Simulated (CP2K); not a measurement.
# Two attempts at C2H3ClGe (SMILES Cl[C]1=[CH][GeH2]1)

Wanted: the energy of C2H3ClGe, AM1.

The calculation is run with CP2K 2026.2.

5 further runs of the same task are left out: 5 set aside as unsound or not needed.

**1. The molecule**

C2H3ClGe has 7 atoms, charge 0, and is taken as a singlet. As SMILES, `Cl[C]1=[CH][GeH2]1`. Geometry: a GFN2-xTB relaxation, a rough one for these elements and not checked as a minimum.

Bond lengths: Cl1–C2 1.703 Å, C2–C3 1.337 Å, C2–Ge4 1.918 Å, C3–Ge4 1.916 Å, C3–H5 1.074 Å, Ge4–H6 1.496 Å, Ge4–H7 1.497 Å. Some angles: Cl1–C2–C3 132.7°, Cl1–C2–Ge4 157.8°, C3–C2–Ge4 69.5°, C2–C3–Ge4 69.7°, C2–Ge4–C3 40.8°, C2–C3–H5 136.4°, Ge4–C3–H5 154.0°, C2–Ge4–H6 117.4°, C2–Ge4–H7 117.4°, C3–Ge4–H6 122.0°.

**2. First attempt**

qs.inp reads:

```
&GLOBAL
   PROJECT_NAME qs
   RUN_TYPE ENERGY
   PRINT_LEVEL MEDIUM
&END

&FORCE_EVAL
   METHOD QS
   &DFT
      CHARGE -4
      &QS
         METHOD AM1
         EPS_DEFAULT 1.0E-10
         &SE
            &COULOMB
               CUTOFF [angstrom] 50
               RC_RANGE [angstrom] 0
            &END
            &EXCHANGE
               CUTOFF [angstrom] 50
               RC_RANGE [angstrom] 0
            &END
         &END
      &END
      &POISSON
         PERIODIC NONE
         POISSON_SOLVER ANALYTIC
      &END
      &SCF
         SCF_GUESS ATOMIC
         EPS_SCF 1.0E-06
         MAX_SCF 50
         &OT
            MINIMIZER DIIS
            PRECONDITIONER FULL_ALL
         &END
         &OUTER_SCF
            EPS_SCF 1.0E-06
            MAX_SCF 2
         &END
      &END
      &PRINT
         &MOMENTS
            PERIODIC F
            REFERENCE COM
            MAX_MOMENT 1
         &END
         &MO_CUBES
            NLUMO 1
            NHOMO -1
            WRITE_CUBE F
         &END
         &HIRSHFELD OFF
         &END
      &END
   &END
   &SUBSYS
      &CELL
         ABC 15.1 16.3 14.8
         PERIODIC NONE
      &END
      &COORD
         Cl    -1.245160    -2.124480     0.879300
         C     -0.399940    -0.758810     0.313860
         C      0.903020    -0.476610     0.214610
         Ge    -0.147690     0.994060    -0.421830
         H      1.826650    -0.977130     0.439260
         H     -0.485420     2.162410     0.450120
         H     -0.451450     1.180560    -1.875320
      &END
      &TOPOLOGY
         &CENTER_COORDINATES
         &END
      &END
   &END
&END
```

On the command line:

```
$ OMP_NUM_THREADS=1 cp2k.psmp -i qs.inp > qs.out 2>&1
```

Log:

```text
CP2K| version string:                                       CP2K version 2026.2
[...]
 GLOBAL| Method name                                                        CP2K
[...]
 GLOBAL| Run type                                                         ENERGY
[...]
                             - Atoms:                                          7
[...]
                             - Spherical basis functions:                     19
[...]
 Number of electrons:                                                         26
[...]
     1 OT DIIS     0.15E+00    0.0     0.46433984       -21.9595264500 -2.20E+01
[...]
    10 OT DIIS     0.15E+00    0.0     0.00000073       -26.3247775348 -2.01E-10
  *** SCF run converged in    10 steps ***
  Core-core repulsion energy [eV]:                           1093.36850849131906
  Core Hamiltonian energy [eV]:                             -1313.45590750430642
  Two-electron integral energy [eV]:                         -992.49245485074550
  Electronic energy [eV]:                                   -1809.70213492967900
  Total energy [eV]:                                         -716.33362643836006
  Atomic reference energy [eV]:                               753.46504481712009
  Heat of formation [kcal/mol]:                               856.27091743183519
[...]
 SE_DIPOLE| Moment [Debye]          1.94279982       5.87761872      -2.45748994
 SE_DIPOLE| Derivative [a.u.]       0.00000000       0.00000000       0.00000000
 *** WARNING in qs_scf_post_se.F:140 :: Printing of MO cube files not ***
 *** implemented for Semi-Empirical method.                           ***
 ENERGY| Total FORCE_EVAL ( QS ) energy [hartree]            -26.324777534817180
[...]
```

Wall time 1.1 s (1 thread of Arm Neoverse N1, shared host); peak memory 0.14 GiB.

**3. What went wrong**

The run finished; that doesn't make the result usable.

What is wrong: the charge typed isn't that of the species meant. To mend it: charge 0 in place of -4.

**4. Try two**

gas.inp reads:

```
&GLOBAL
 PROJECT_NAME gas
 RUN_TYPE ENERGY
 PRINT_LEVEL MEDIUM
&END GLOBAL

&FORCE_EVAL
 METHOD Quickstep
 &DFT
  CHARGE 0
  MULTIPLICITY 1
  &QS
   METHOD AM1
   EPS_DEFAULT 1.0E-10
   &SE
    &COULOMB
     CUTOFF [angstrom] 50
     RC_RANGE [angstrom] 0
    &END COULOMB
    &EXCHANGE
     CUTOFF [angstrom] 50
     RC_RANGE [angstrom] 0
    &END EXCHANGE
   &END SE
  &END QS
  &POISSON
   PERIODIC NONE
   POISSON_SOLVER ANALYTIC
  &END POISSON
  &SCF
   SCF_GUESS ATOMIC
   EPS_SCF 1.0E-06
   MAX_SCF 30
   &OT ON
    MINIMIZER DIIS
    PRECONDITIONER FULL_ALL
   &END OT
   &OUTER_SCF
    EPS_SCF 1.0E-06
    MAX_SCF 8
   &END OUTER_SCF
  &END SCF
  &PRINT
   &MOMENTS
    PERIODIC F
    REFERENCE COM
    MAX_MOMENT 1
   &END MOMENTS
   &MO_CUBES
    NLUMO 1
    NHOMO -1
    WRITE_CUBE F
   &END MO_CUBES
   &HIRSHFELD OFF
   &END HIRSHFELD
  &END PRINT
 &END DFT
 &SUBSYS
  &CELL
   ABC [angstrom] 15.1 16.3 14.8
   PERIODIC NONE
  &END CELL
  &COORD
   Cl    -1.245160    -2.124480     0.879300
   C     -0.399940    -0.758810     0.313860
   C      0.903020    -0.476610     0.214610
   Ge    -0.147690     0.994060    -0.421830
   H      1.826650    -0.977130     0.439260
   H     -0.485420     2.162410     0.450120
   H     -0.451450     1.180560    -1.875320
  &END COORD
  &TOPOLOGY
   &CENTER_COORDINATES
   &END CENTER_COORDINATES
  &END TOPOLOGY
 &END SUBSYS
&END FORCE_EVAL
```

On the command line:

```
$ OMP_NUM_THREADS=1 cp2k.psmp -i gas.inp -o gas.out
```

Log:

```text
CP2K| version string:                                       CP2K version 2026.2
[...]
 GLOBAL| Method name                                                        CP2K
[...]
 GLOBAL| Run type                                                         ENERGY
[...]
                             - Atoms:                                          7
[...]
                             - Spherical basis functions:                     19
[...]
 Number of electrons:                                                         22
[...]
     1 OT DIIS     0.15E+00    0.0     0.46205658       -23.0647695281 -2.31E+01
[...]
    11 OT DIIS     0.15E+00    0.0     0.00000028       -27.5718928045 -7.53E-11
  *** SCF run converged in    11 steps ***
  Core-core repulsion energy [eV]:                           1093.36850849131906
  Core Hamiltonian energy [eV]:                             -1181.35028858794885
  Two-electron integral energy [eV]:                        -1324.57515731428748
  Electronic energy [eV]:                                   -1843.63786724509259
  Total energy [eV]:                                         -750.26935875377353
  Atomic reference energy [eV]:                               753.46504481712009
  Heat of formation [kcal/mol]:                                73.69427715832057
[...]
 SE_DIPOLE| Moment [Debye]         -0.61630124      -1.10337874       0.45612047
 SE_DIPOLE| Derivative [a.u.]       0.00000000       0.00000000       0.00000000
 *** WARNING in qs_scf_post_se.F:140 :: Printing of MO cube files not ***
 *** implemented for Semi-Empirical method.                           ***
 ENERGY| Total FORCE_EVAL ( QS ) energy [hartree]            -27.571892804452283
[...]
```

Wall time 0.83 s (1 thread of Arm Neoverse N1, shared host); peak memory 0.14 GiB.

**5. Results**

Level: AM1.

| quantity | value |
| --- | --- |
| total energy | -27.57189 Eh |
| dipole moment | 1.34 D |
| heat of formation | 73.7 kcal/mol |
